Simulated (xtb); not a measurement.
**GFN2-xTB (ALPB ch2cl2, surface grid extreme) run of CH6F2GaN (SMILES [CH3][Ga-]([NH3+])([F])[F])**

We compute a structure relaxation of CH6F2GaN. 

The results are computed with xtb 6.7.1 later snapshot.

1 further run of the same task is left out (set aside as unsound or not needed).

## Step 1: Starting point

CH6F2GaN has 11 atoms, charge 0, and is taken as a singlet. SMILES: `[CH3][Ga-]([NH3+])([F])[F]`. The shape was relaxed beforehand at GFN2-xTB. The run starts from this shape.

Bond lengths: C1–Ga2 2.010 Å, Ga2–N3 2.202 Å, Ga2–F4 1.775 Å, Ga2–F5 1.775 Å, C1–H6 1.087 Å, C1–H7 1.090 Å, C1–H8 1.087 Å, N3–H9 1.021 Å, N3–H10 1.016 Å, N3–H11 1.016 Å. Some angles: C1–Ga2–N3 119.7°, C1–Ga2–F4 121.3°, C1–Ga2–F5 121.3°, N3–Ga2–F4 87.1°, N3–Ga2–F5 87.0°, F4–Ga2–F5 110.3°, Ga2–C1–H6 110.0°, Ga2–C1–H7 109.8°, Ga2–C1–H8 110.0°, Ga2–N3–H9 95.2°.

## Step 2: A geometry optimisation at GFN2-xTB (ALPB ch2cl2, surface grid extreme)

detailed.inp

```
$gbsa
   gbsagrid=extreme
$end
```

mol.xyz

```xyz
11
start
C     -1.90282     0.29062     0.21417
Ga    -0.08825     0.27620    -0.64957
N      1.64348    -0.50885     0.46022
F      0.31651    -0.88802    -1.92630
F      0.84288     1.77211    -0.86158
H     -1.88815     0.92302     1.09865
H     -2.64070     0.68482    -0.48448
H     -2.19178    -0.72061     0.49055
H      2.31515    -0.35326    -0.29318
H      1.94984     0.02468     1.26934
H      1.64388    -1.50071     0.68217
```

On the command line:

```console
$ xtb mol.xyz -u 0 --opt --alpb ch2cl2 --gfn 2 --input detailed.inp -P 1 > mol.out 2> xtb.err
```

Output:

```text
* xtb version 6.7.1
[...]
      * Solvation model:               ALPB
        Solvent                        ch2cl2
[...]
        Solvent mass                       8.4930E+01 g/mol
[...]
          :  # basis functions                  32          :
[...]
          :  # electrons                        32          :
[...]
          :  Hamiltonian                  GFN2-xTB          :
[...]
          :  net charge                          0          :
          :  unpaired electrons                  0          :
[...]
   *** convergence criteria satisfied after 10 iterations ***
[...]
   *** GEOMETRY OPTIMIZATION CONVERGED AFTER 7 ITERATIONS ***
[...]
   *** convergence criteria satisfied after 3 iterations ***
[...]
         ::                     SUMMARY                     ::
         :::::::::::::::::::::::::::::::::::::::::::::::::::::
         :: total energy             -18.938188823283 Eh    ::
         :: w/o Gsasa/hb/shift       -18.932141816249 Eh    ::
         :: gradient norm              0.000434784953 Eh/a0 ::
         :: HOMO-LUMO gap              5.897918069414 eV    ::
         ::.................................................::
         :: SCC energy               -19.051578674977 Eh    ::
         :: -> isotropic ES            0.088883777090 Eh    ::
         :: -> anisotropic ES          0.000417950635 Eh    ::
         :: -> anisotropic XC          0.004260712196 Eh    ::
         :: -> dispersion             -0.004689303454 Eh    ::
         :: -> Gsolv                  -0.022119859046 Eh    ::
         ::    -> Gelec               -0.016072852012 Eh    ::
         ::    -> Gsasa               -0.010195704395 Eh    ::
         ::    -> Ghb                  0.000000000000 Eh    ::
         ::    -> Gshift               0.004148697361 Eh    ::
[...]
        16        2.0000           -0.4294929             -11.6871 (HOMO)
        17                         -0.2127484              -5.7892 (LUMO)
[...]
     #   Z          covCN         q      C6AA      α(0)
     1   6          3.632    -0.118    23.198     6.933
     2  31          2.952     0.071   216.943    33.031
     3   7          3.290    -0.264    26.815     7.691
     4   9          0.691    -0.339    12.788     4.222
     5   9          0.691    -0.339    12.788     4.222
     6   1          0.925     0.090     1.876     2.142
     7   1          0.924     0.086     1.919     2.166
     8   1          0.925     0.090     1.876     2.142
     9   1          0.860     0.251     0.881     1.471
    10   1          0.860     0.235     0.942     1.521
    11   1          0.860     0.235     0.943     1.521
[...]
     #   Z sym  total        # sym  WBO       # sym  WBO       # sym  WBO
 ---------------------------------------------------------------------------
     1   6      3.996 --     6      0.941     8      0.941     7      0.933
                             2      0.928
     2  31      3.737 --     4      1.014     5      1.014     1      0.928
                             3      0.560
     3   7      3.458 --    11      0.922    10      0.922     9      0.906
                             2      0.560
     4   9      1.158 --     2      1.014
     5   9      1.158 --     2      1.014
     6   1      0.992 --     1      0.941
     7   1      0.993 --     1      0.933
     8   1      0.992 --     1      0.941
     9   1      0.937 --     3      0.906
    10   1      0.945 --     3      0.922
[...]
molecular dipole:
                 x           y           z       tot (Debye)
 q only:        0.430      -1.081       2.500
   full:        0.452      -1.139       2.633       7.382
molecular quadrupole (traceless):
[...]
          | TOTAL ENERGY              -18.938188823283 Eh   |
          | GRADIENT NORM               0.000434784953 Eh/α |
          | HOMO-LUMO GAP               5.897918069414 eV   |
           -------------------------------------------------
[...]
```

Standard error:

```text
normal termination of xtb
```

Run time: 0.071 s. Hardware: 1 thread of Arm Neoverse V1, shared host.

Steps, from the record of the run:

```
step  energy from the first frame kept (eV)
   0                                 0.0000
   1                                -0.0126
   2                                -0.0171
   3                                -0.0179
   4                                -0.0186
   5                                -0.0189
   6                                -0.0190
```

After the run. Bond lengths: C1–Ga2 2.012 Å, Ga2–N3 2.173 Å, Ga2–F4 1.795 Å, Ga2–F5 1.795 Å, C1–H6 1.088 Å, C1–H7 1.091 Å, C1–H8 1.088 Å, N3–H9 1.024 Å, N3–H10 1.020 Å, N3–H11 1.020 Å. Some angles: C1–Ga2–N3 118.7°, C1–Ga2–F4 121.5°, C1–Ga2–F5 121.4°, N3–Ga2–F4 89.9°, N3–Ga2–F5 89.9°, F4–Ga2–F5 107.1°, Ga2–C1–H6 109.9°, Ga2–C1–H7 110.1°, Ga2–C1–H8 109.9°, Ga2–N3–H9 99.9°.

## Step 3: What came out

At GFN2-xTB (ALPB ch2cl2, surface grid extreme):

| quantity | value |
| --- | --- |
| total energy at the end | -18.93819 Eh |
| dipole moment | 7.38 D |
| HOMO energy | -11.69 eV |
| LUMO energy | -5.79 eV |
| HOMO–LUMO gap | 5.90 eV |
| dispersion energy | -12.31 kJ/mol |
| solvent term in the energy | -58.1 kJ/mol |
| mean polarisability (D4 model) | 67.1 bohr³ |

In words: At the final geometry: Bond lengths: C1–Ga2 2.012 Å, Ga2–N3 2.173 Å, Ga2–F4 1.795 Å, Ga2–F5 1.795 Å, C1–H6 1.088 Å, C1–H7 1.091 Å, C1–H8 1.088 Å, N3–H9 1.024 Å, N3–H10 1.020 Å, N3–H11 1.020 Å. Some angles: C1–Ga2–N3 118.7°, C1–Ga2–F4 121.5°, C1–Ga2–F5 121.4°, N3–Ga2–F4 89.9°, N3–Ga2–F5 89.9°, F4–Ga2–F5 107.1°, Ga2–C1–H6 109.9°, Ga2–C1–H7 110.1°, Ga2–C1–H8 109.9°, Ga2–N3–H9 99.9°. The optimisation took 7 steps and changed the energy by -0.019 eV. Mulliken charges run from -0.34 on F5 to +0.25 on H9.
